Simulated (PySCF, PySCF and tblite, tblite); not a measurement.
# CH6O2Se2Si: a path driven as rotation about a bond, and NMR exchange, part 2 of 2

PySCF and tblite. Atoms count from 0.

## 7. Shieldings, saddle of leg 1: PBE0/pcSseg-1

The job: settings as JSON, then the geometry in Å.

```
{"job": {"kind": "nmr", "xc": "PBE0", "basis": "pcSseg-1", "pop": false}, "charge": 0, "multiplicity": 1}
C     -2.906839    -0.540427     0.558638
Se    -1.050848    -0.331333     1.129149
Se    -0.293123     0.829644    -0.762965
Si     1.957198     0.678801    -0.224308
O      2.824604     1.090373    -1.511200
O      2.289645    -0.852667     0.169776
H     -3.427297    -1.071216     1.351651
H     -2.935123    -1.112702    -0.365320
H     -3.343899     0.444055     0.410305
H      2.307132     1.659936     0.781409
H      2.842870     0.557706    -2.303286
H      1.735680    -1.352169     0.766150
```

What it wrote:

```text
coarse grid: 51448 points
cycle   1  E = -5283.2726374798  dE = -1.311e+00  |g| = 1.330e+00  |ddm| = 3.486e+00
cycle   2  E = -5283.0467270855  dE =  2.259e-01  |g| = 1.560e+00  |ddm| = 1.639e+00
cycle   3  E = -5283.4362579615  dE = -3.895e-01  |g| = 2.979e-01  |ddm| = 1.297e+00
cycle   4  E = -5283.4520140631  dE = -1.576e-02  |g| = 4.547e-02  |ddm| = 2.277e-01
cycle   5  E = -5283.4521833041  dE = -1.692e-04  |g| = 1.785e-02  |ddm| = 4.941e-02
cycle   6  E = -5283.4522451270  dE = -6.182e-05  |g| = 4.952e-03  |ddm| = 2.337e-02
cycle   7  E = -5283.4522494565  dE = -4.330e-06  |g| = 8.681e-04  |ddm| = 5.659e-03
final grid: 103936 points
cycle   8  E = -5283.4523587308  dE =  1.232e-08  |g| = 1.036e-03  |ddm| = 1.906e-03
cycle   9  E = -5283.4523585354  dE =  1.954e-07  |g| = 1.457e-03  |ddm| = 2.014e-03
cycle  10  E = -5283.4523589283  dE = -3.929e-07  |g| = 1.626e-04  |ddm| = 1.186e-03
cycle  11  E = -5283.4523589323  dE = -4.060e-09  |g| = 1.132e-05  |ddm| = 1.301e-04
cycle  12  E = -5283.4523589324  dE = -3.092e-11  |g| = 6.289e-06  |ddm| = 1.929e-05
converged SCF energy = -5283.4523589324

GIAO shielding tensors (ppm)
atom      isotropic    diamagn.    paramagn.     s11        s22        s33       span
  0 C      167.300     248.323     -81.023    145.585    167.382    188.932     43.346
  1 Se    1636.880    3001.331   -1364.451   1321.851   1464.322   2124.469    802.618
  2 Se    1784.028    3004.924   -1220.896   1509.616   1691.716   2150.751    641.135
  3 Si     375.543     878.082    -502.539    367.534    372.888    386.206     18.672
  4 O      278.537     385.258    -106.721    249.096    286.327    300.189     51.093
  5 O      264.944     390.645    -125.701    243.433    264.370    287.028     43.595
  6 H       29.864      28.497       1.367     23.584     25.785     40.223     16.640
  7 H       29.279      30.072      -0.794     22.954     27.097     37.785     14.831
  8 H       29.322      29.482      -0.160     22.865     27.029     38.071     15.207
  9 H       26.238      28.252      -2.013     21.570     24.127     33.017     11.447
 10 H       29.195      30.780      -1.585     21.626     24.108     41.850     20.224
 11 H       28.511      32.996      -4.485     17.738     28.188     39.608     21.870
```

Run time: 25 s. Hardware: 1 thread of Intel Xeon Platinum 8488C, shared host; peak memory 0.91 GiB.

This run: HOMO -5.87 eV, LUMO -1.56 eV; dipole 2.25 D.

## 8. Shieldings, end: PBE0/pcSseg-1

The job: settings as JSON, then the geometry in Å.

```
{"job": {"kind": "nmr", "xc": "PBE0", "basis": "pcSseg-1", "pop": false}, "charge": 0, "multiplicity": 1}
C     -2.330379    -0.656146     0.148506
Se    -1.314335     0.521062     1.357254
Se    -0.204221     1.816613    -0.210441
Si     1.797454     0.632000    -0.355304
O      2.396032     0.761756    -1.838607
O      1.471146    -0.924540    -0.052890
H     -2.957385    -1.287631     0.771150
H     -1.645102    -1.264409    -0.436719
H     -2.945514    -0.042205    -0.503253
H      2.802939     1.220630     0.502752
H      1.953609     0.404678    -2.605509
H      0.980801    -1.178059     0.727170
```

What it wrote:

```text
coarse grid: 51448 points
cycle   1  E = -5283.2802208766  dE = -1.321e+00  |g| = 1.335e+00  |ddm| = 3.503e+00
cycle   2  E = -5283.0498980334  dE =  2.303e-01  |g| = 1.572e+00  |ddm| = 1.669e+00
cycle   3  E = -5283.4447061979  dE = -3.948e-01  |g| = 3.009e-01  |ddm| = 1.323e+00
cycle   4  E = -5283.4610331621  dE = -1.633e-02  |g| = 4.720e-02  |ddm| = 2.462e-01
cycle   5  E = -5283.4612781538  dE = -2.450e-04  |g| = 1.893e-02  |ddm| = 5.864e-02
cycle   6  E = -5283.4613529709  dE = -7.482e-05  |g| = 5.031e-03  |ddm| = 2.486e-02
cycle   7  E = -5283.4613570864  dE = -4.116e-06  |g| = 1.130e-03  |ddm| = 6.065e-03
final grid: 103936 points
cycle   8  E = -5283.4613881744  dE =  1.371e-07  |g| = 1.441e-03  |ddm| = 2.990e-03
cycle   9  E = -5283.4613876773  dE =  4.971e-07  |g| = 2.089e-03  |ddm| = 3.546e-03
cycle  10  E = -5283.4613886811  dE = -1.004e-06  |g| = 1.890e-04  |ddm| = 2.059e-03
cycle  11  E = -5283.4613886881  dE = -7.027e-09  |g| = 2.029e-05  |ddm| = 1.903e-04
cycle  12  E = -5283.4613886882  dE = -9.459e-11  |g| = 7.570e-06  |ddm| = 3.259e-05
converged SCF energy = -5283.4613886882

GIAO shielding tensors (ppm)
atom      isotropic    diamagn.    paramagn.     s11        s22        s33       span
  0 C      160.421     248.721     -88.300    129.640    161.171    190.453     60.814
  1 Se    1624.636    2999.451   -1374.814   1206.026   1565.327   2102.556    896.530
  2 Se    1716.683    3003.349   -1286.666   1391.802   1656.094   2102.152    710.350
  3 Si     374.629     878.124    -503.495    361.453    370.190    392.243     30.790
  4 O      277.977     385.926    -107.949    260.712    270.850    302.368     41.656
  5 O      281.256     391.620    -110.364    261.854    271.728    310.187     48.332
  6 H       29.995      29.022       0.974     23.828     25.708     40.449     16.621
  7 H       29.254      31.324      -2.069     22.929     28.630     36.204     13.275
  8 H       29.251      29.673      -0.423     23.687     26.744     37.321     13.634
  9 H       26.185      27.521      -1.335     21.626     23.766     33.164     11.538
 10 H       29.344      31.466      -2.123     21.617     24.551     41.863     20.246
 11 H       27.611      32.559      -4.949     15.929     27.249     39.654     23.726
```

It took 25 s on 1 thread of Intel Xeon Platinum 8488C, shared host; peak memory 0.93 GiB.

Key values: HOMO -6.65 eV, LUMO -1.48 eV; dipole 2.44 D.

## 9. Barriers, rates and exchange

The job: settings as JSON, then the geometry in Å.

```
{"job": {"smiles": "C[Se][Se][SiH](O)O", "charge": 0, "mult": 1, "motion": "rotation", "what": "dichalcogenide", "atoms": [1, 2], "drives": [{"terms": [["t", [0, 1, 2, 3], 1.0]], "by": 180, "n": 12}], "study": "path", "level": {"kind": "nmr", "xc": "PBE0", "basis": "pcSseg-1"}, "fields": [360, 400, 800], "first": 2, "seed": 426, "kind": "path"}, "charge": 0, "multiplicity": 1}
C     -2.525841    -0.301194     0.462038
Se    -1.195121    -1.613213    -0.142125
Se    -0.156573    -0.382608    -1.805985
Si     1.519236     0.598520    -0.522916
O      2.614539     1.264678    -1.487770
O      2.204845    -0.555346     0.376073
H     -3.156084    -0.799911     1.192530
H     -3.117506     0.017123    -0.391576
H     -2.022196     0.548380     0.915974
H      0.998078     1.715004     0.240251
H      3.148053     0.749534    -2.088542
H      1.689767    -1.241652     0.795666
```

What it wrote:

```text
stationary points (kcal/mol above the start)
  n  kind          group   xTB      DFT    lowest mode
  0  minimum      C1       0.00     0.00      28.3
  1  saddle       C1       1.42     5.60     -18.2
  2  minimum      C1       0.27    -0.35      28.8

GFN2-xTB energies: T/K, barrier G, reaction G (kcal/mol), k forward, k back (1/s)
 150.00     1.68     0.31   1.13e+10   3.23e+10
 200.00     1.81     0.33   4.35e+10   9.88e+10
 250.00     1.96     0.34   9.99e+10   1.97e+11
 298.15     2.12     0.35   1.74e+11   3.12e+11
 350.00     2.30     0.35   2.69e+11   4.47e+11
 400.00     2.47     0.36   3.71e+11   5.84e+11
 500.00     2.85     0.37   5.92e+11   8.59e+11

PBE0/pcSseg-1 + D3(BJ) energies: T/K, barrier G, reaction G (kcal/mol), k forward, k back (1/s)
 150.00     5.86    -0.31   9.17e+03   3.27e+03
 200.00     5.99    -0.29   1.18e+06   5.62e+05
 250.00     6.14    -0.28   2.22e+07   1.25e+07
 298.15     6.30    -0.27    1.5e+08   9.44e+07
 350.00     6.48    -0.27   6.59e+08    4.5e+08
 400.00     6.65    -0.26   1.93e+09   1.39e+09
 500.00     7.03    -0.25   8.81e+09   6.85e+09
```

Barriers by level (kcal/mol; entropies in cal/(mol K)). Zero-point and thermal terms come from xTB in every row. ΔG‡ leaves symmetry out; the rate counts one path; effective ΔG‡, where given, is the barrier that would give that rate by Eyring's equation alone:

```tsv
level	ΔE‡	with zero-point	ΔH‡	ΔS‡	ΔG‡ (298 K)	ΔE of reaction	k at 298 K (1/s)	effective ΔG‡
GFN2-xTB	1.42	1.41	0.84	-4.3	2.12	0.27	1.7e+11	2.12
PBE0/pcSseg-1 + D3(BJ)	5.60	5.59	5.02	-4.3	6.30	-0.35	1.5e+08	6.30
```

Sites that the driver pairs across this motion, and where their lines would merge (no couplings; faster rotations or exchange between molecules can average them sooner):

```tsv
nucleus	sites: shielding (ppm)	proton frequency (MHz)	spread (Hz)	coalescence (K)	lines at 298 K
⁷⁷Se	Se1: 1670; Se1 (end): 1625	800	6923	153	–
⁷⁷Se	Se2: 1731; Se2 (end): 1717	800	2143	144	–
¹⁷O	O5: 272.4; O5 (end): 281.3	800	958	139	–
²⁹Si	Si3: 379.1; Si3 (end): 374.6	800	717	137	–
¹³C	C0: 162.3; C0 (end): 160.4	800	383	133	–
¹H	H11: 27.89; H11 (end): 27.61	800	226	130	–
¹⁷O	O4: 280.1; O4 (end): 278.0	800	226	130	–
¹H	H6, H7, H8: 29.56; H6, H7, H8 (end): 29.50	800	48	121	–
```

Rows that set an atom against itself at the end compare its shielding in the two forms.

Lines of quadrupolar nuclei are broad, so their coalescence could hardly be seen.

## 10. Summary of results

This closing draws on all 2 parts.

| quantity | value |
| --- | --- |
| barrier (PBE0/pcSseg-1 + D3(BJ)) | ΔE‡ 5.6, ΔG‡(298 K) 6.3 kcal/mol |
| barrier (GFN2-xTB) | ΔE‡ 1.4 kcal/mol |
| rate at 298 K | 1.5e+08 s⁻¹ |
| end of the path | -0.3 kcal/mol from the start |

In words: The barrier is 5.6 kcal/mol at the DFT level (xTB: 1.4); with thermal terms and the count of paths the DFT value gives a rate of 1.5e+08 s⁻¹ at 298 K. An error of 1.4 kcal/mol changes that rate tenfold.
